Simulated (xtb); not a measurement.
# A workflow on ZrNH3OF2 (SMILES [NH2][Zr]([OH])([F])[F])

Aim: a geometry optimisation (singlet ZrNH3OF2, GFN1-xTB), then a geometry optimisation (doublet GeH2SF, GFN1-xTB) of F2H3NOZr and its partners. 

Program for the calculation: xtb 6.7.1.

### 1 The structure to begin with

ZrNH3OF2 has 8 atoms, charge 0, and is taken as a singlet. SMILES: `[NH2][Zr]([OH])([F])[F]`. The shape comes from GFN2-xTB, which is rough for such elements, and wasn't checked as a minimum. This is one conformer, not always the lowest. The run starts from this shape.

Bond lengths: N1–Zr2 2.014 Å, Zr2–O3 1.871 Å, Zr2–F4 1.875 Å, Zr2–F5 1.871 Å, N1–H6 1.026 Å, N1–H7 1.029 Å, O3–H8 0.967 Å. Angles: N1–Zr2–O3 107.9°, N1–Zr2–F4 112.4°, N1–Zr2–F5 105.1°, O3–Zr2–F4 103.3°, O3–Zr2–F5 116.4°, F4–Zr2–F5 112.0°, Zr2–N1–H6 122.6°, Zr2–N1–H7 116.7°, Zr2–O3–H8 122.0°, H6–N1–H7 106.9°.

### 2 A geometry optimisation at GFN1-xTB (run 1)

.CHRG

```
0
```

.UHF

```
0
```

geom.xyz

```xyz
8
F2H3NOZr
N     -0.61977000     0.06649000    -1.38379000
Zr     0.16237000     0.39279000     0.44323000
O      0.48392000    -1.27076000     1.23740000
F      1.86862000     1.16697000     0.36105000
F     -1.06994000     1.50300000     1.30988000
H     -0.73648000    -0.87445000    -1.77538000
H     -1.46706000     0.59776000    -1.62460000
H      1.37833000    -1.58180000     1.43220000
```

Run with:

```sh
$ xtb geom.xyz --gfn1 -o tight > run.log 2> xtb.err
```

Standard output:

```text
* xtb version 6.7.1
[...]
[WARNING] Please study the warnings concerning your input carefully
-1- prog_main_parseArguments: The use of '--gfn1' is discouraged, please use '--gfn 1' next time
########################################################################
[...]
          :  # basis functions                  32          :
[...]
          :  # electrons                        32          :
[...]
          :  Hamiltonian                  GFN1-xTB          :
[...]
          :  net charge                          0          :
          :  unpaired electrons                  0          :
[...]
   *** convergence criteria satisfied after 16 iterations ***
[...]
   *** GEOMETRY OPTIMIZATION CONVERGED AFTER 27 ITERATIONS ***
[...]
   *** convergence criteria satisfied after 3 iterations ***
[...]
         ::                     SUMMARY                     ::
         :::::::::::::::::::::::::::::::::::::::::::::::::::::
         :: total energy             -21.407829139057 Eh    ::
         :: gradient norm              0.000134079436 Eh/a0 ::
         :: HOMO-LUMO gap              2.697856551520 eV    ::
         ::.................................................::
         :: SCC energy               -21.512327250538 Eh    ::
         :: -> electrostatic           0.180866419532 Eh    ::
         :: repulsion energy           0.106453654059 Eh    ::
         :: dispersion energy         -0.001955542578 Eh    ::
         :: halogen bond corr.         0.000000000000 Eh    ::
         :: add. restraining           0.000000000000 Eh    ::
         :: total charge               0.000000000000 e     ::
         :::::::::::::::::::::::::::::::::::::::::::::::::::::
[...]
        16        2.0000           -0.3974991             -10.8165 (HOMO)
        17                         -0.2983547              -8.1186 (LUMO)
[...]
     #   Z sym  total        # sym  WBO       # sym  WBO       # sym  WBO
 ---------------------------------------------------------------------------
     1   7 N    3.037 --     2 Zr   1.217     6 H    0.884     7 H    0.879
     2  40 Zr   4.370 --     1 N    1.217     3 O    1.113     5 F    0.946
                             4 F    0.945
     3   8 O    1.994 --     2 Zr   1.113     8 H    0.822
     4   9 F    1.012 --     2 Zr   0.945
     5   9 F    1.012 --     2 Zr   0.946
     6   1 H    0.948 --     1 N    0.884
     7   1 H    0.946 --     1 N    0.879
     8   1 H    0.865 --     3 O    0.822
 ---------------------------------------------------------------------------
[...]
          | TOTAL ENERGY              -21.407829139057 Eh   |
          | GRADIENT NORM               0.000134079436 Eh/α |
          | HOMO-LUMO GAP               2.697856551520 eV   |
           -------------------------------------------------
[...]
```

Standard error:

```text
normal termination of xtb
```

Run time: 0.14 s. Hardware: 1 thread of Intel Xeon 6975P-C (Granite Rapids), shared host.

The path in brief:

| step | energy from the first frame kept (eV) |
| --- | --- |
| 0 | 0.0000 |
| 2 | -0.0838 |
| 4 | -0.1255 |
| 6 | -0.1453 |
| 8 | -0.1510 |
| 10 | -0.1590 |
| 12 | -0.1639 |
| 14 | -0.1696 |
| 16 | -0.1730 |
| 18 | -0.1757 |
| 20 | -0.1762 |
| 22 | -0.1763 |
| 24 | -0.1764 |
| 26 | -0.1765 |

After the run. Bond lengths: N1–Zr2 1.983 Å, Zr2–O3 1.868 Å, Zr2–F4 1.836 Å, Zr2–F5 1.836 Å, N1–H6 1.018 Å, N1–H7 1.020 Å, O3–H8 0.960 Å. Angles: N1–Zr2–O3 111.2°, N1–Zr2–F4 106.9°, N1–Zr2–F5 106.8°, O3–Zr2–F4 113.0°, O3–Zr2–F5 113.2°, F4–Zr2–F5 105.3°, Zr2–N1–H6 129.7°, Zr2–N1–H7 123.4°, Zr2–O3–H8 167.7°, H6–N1–H7 106.9°.

### 3 GeH2SF: a geometry optimisation at GFN1-xTB (run 2)

detailed.inp

```
$chrg 0
$spin 1
$end
```

mol.xyz

```xyz
5

F     -1.185890    -0.027870     1.129700
Ge    -0.419430    -0.874760    -0.286770
S      1.556790     0.280770    -0.347720
H     -1.337460    -0.097480    -1.387840
H      1.385990     0.719350     0.892630
```

Run with:

```sh
$ xtb mol.xyz --gfn1 -o tight -I detailed.inp > mol.out
```

Standard output:

```text
* xtb version 6.7.1
[...]
[WARNING] Please study the warnings concerning your input carefully
-1- prog_main_parseArguments: The use of '--gfn1' is discouraged, please use '--gfn 1' next time
########################################################################
[...]
          :  # basis functions                  28          :
[...]
          :  # electrons                        19          :
[...]
          :  Hamiltonian                  GFN1-xTB          :
[...]
          :  net charge                          0          :
          :  unpaired electrons                  1          :
[...]
   *** convergence criteria satisfied after 11 iterations ***
[...]
   *** GEOMETRY OPTIMIZATION CONVERGED AFTER 11 ITERATIONS ***
[...]
   *** convergence criteria satisfied after 3 iterations ***
[...]
         ::                     SUMMARY                     ::
         :::::::::::::::::::::::::::::::::::::::::::::::::::::
         :: total energy             -11.602485123308 Eh    ::
         :: gradient norm              0.000209006406 Eh/a0 ::
         :: HOMO-LUMO gap              4.344698952978 eV    ::
         ::.................................................::
         :: SCC energy               -11.629431643371 Eh    ::
         :: -> electrostatic           0.037354957997 Eh    ::
         :: repulsion energy           0.028235752300 Eh    ::
         :: dispersion energy         -0.001289232237 Eh    ::
         :: halogen bond corr.         0.000000000000 Eh    ::
         :: add. restraining           0.000000000000 Eh    ::
         :: total charge               0.000000000000 e     ::
         :::::::::::::::::::::::::::::::::::::::::::::::::::::
[...]
        10        1.0000           -0.3604464              -9.8082 (HOMO)
        11                         -0.2007816              -5.4635 (LUMO)
[...]
     #   Z sym  total        # sym  WBO       # sym  WBO       # sym  WBO
 ---------------------------------------------------------------------------
     1   9 F    1.098 --     2 Ge   1.014
     2  32 Ge   3.316 --     3 S    1.345     1 F    1.014     4 H    0.917
     3  16 S    2.367 --     2 Ge   1.345     5 H    0.932
     4   1 H    1.001 --     2 Ge   0.917
     5   1 H    0.985 --     3 S    0.932
 ---------------------------------------------------------------------------
[...]
          | TOTAL ENERGY              -11.602485123308 Eh   |
          | GRADIENT NORM               0.000209006406 Eh/α |
          | HOMO-LUMO GAP               4.344698952978 eV   |
           -------------------------------------------------
[...]
```

Standard error:

```text
normal termination of xtb
```

It also wrote xtbopt.xyz:

```text
5
 energy: -11.602485123308 gnorm: 0.000209006406 xtb: 6.7.1
F           -1.10611911866484       -0.03522777839442        1.13515992788843
Ge          -0.42317537064432       -0.76183890100740       -0.33969726664596
S            1.52909627373587        0.22217368066268       -0.31233694271033
H           -1.32689027187082       -0.14625047019200       -1.37142799540900
H            1.32708848744411        0.72115346893114        0.88830227687686
```

It took 0.054 s on 1 thread of Intel Xeon 6975P-C (Granite Rapids), shared host.

The path in brief:

| step | energy from the first frame kept (eV) |
| --- | --- |
| 0 | 0.0000 |
| 1 | -0.1405 |
| 2 | -0.1920 |
| 3 | -0.2163 |
| 4 | -0.2232 |
| 5 | -0.2236 |
| 6 | -0.2268 |
| 7 | -0.2271 |
| 8 | -0.2274 |
| 9 | -0.2275 |
| 10 | -0.2275 |

After the run. Bond lengths: F1–Ge2 1.780 Å, Ge2–S3 2.186 Å, Ge2–H4 1.503 Å, S3–H5 1.316 Å. Angles: F1–Ge2–S3 98.5°, F1–Ge2–H4 99.8°, S3–Ge2–H4 111.2°, Ge2–S3–H5 92.6°.

### 4 Outcome

```
                                quantity         value
run 1, GFN1-xTB: total energy at the end  -21.40783 Eh
          run 1, GFN1-xTB: dipole moment        3.58 D
            run 1, GFN1-xTB: HOMO energy     -10.82 eV
            run 1, GFN1-xTB: LUMO energy      -8.12 eV
          run 1, GFN1-xTB: HOMO–LUMO gap       2.70 eV
      run 1, GFN1-xTB: dispersion energy  -5.13 kJ/mol
         GeH2SF: total energy at the end  -11.60249 Eh
                   GeH2SF: dipole moment        1.58 D
     GeH2SF: HOMO energy (partly filled)      -9.81 eV
                     GeH2SF: LUMO energy      -5.46 eV
               GeH2SF: dispersion energy  -3.38 kJ/mol
```

What this shows: The optimisation (run 1, GFN1-xTB) took 27 steps and changed the energy by -0.176 eV. The optimisation (GeH2SF) took 11 steps and changed the energy by -0.228 eV. Mulliken charges (GeH2SF) run from -0.36 on F1 to +0.39 on Ge2.
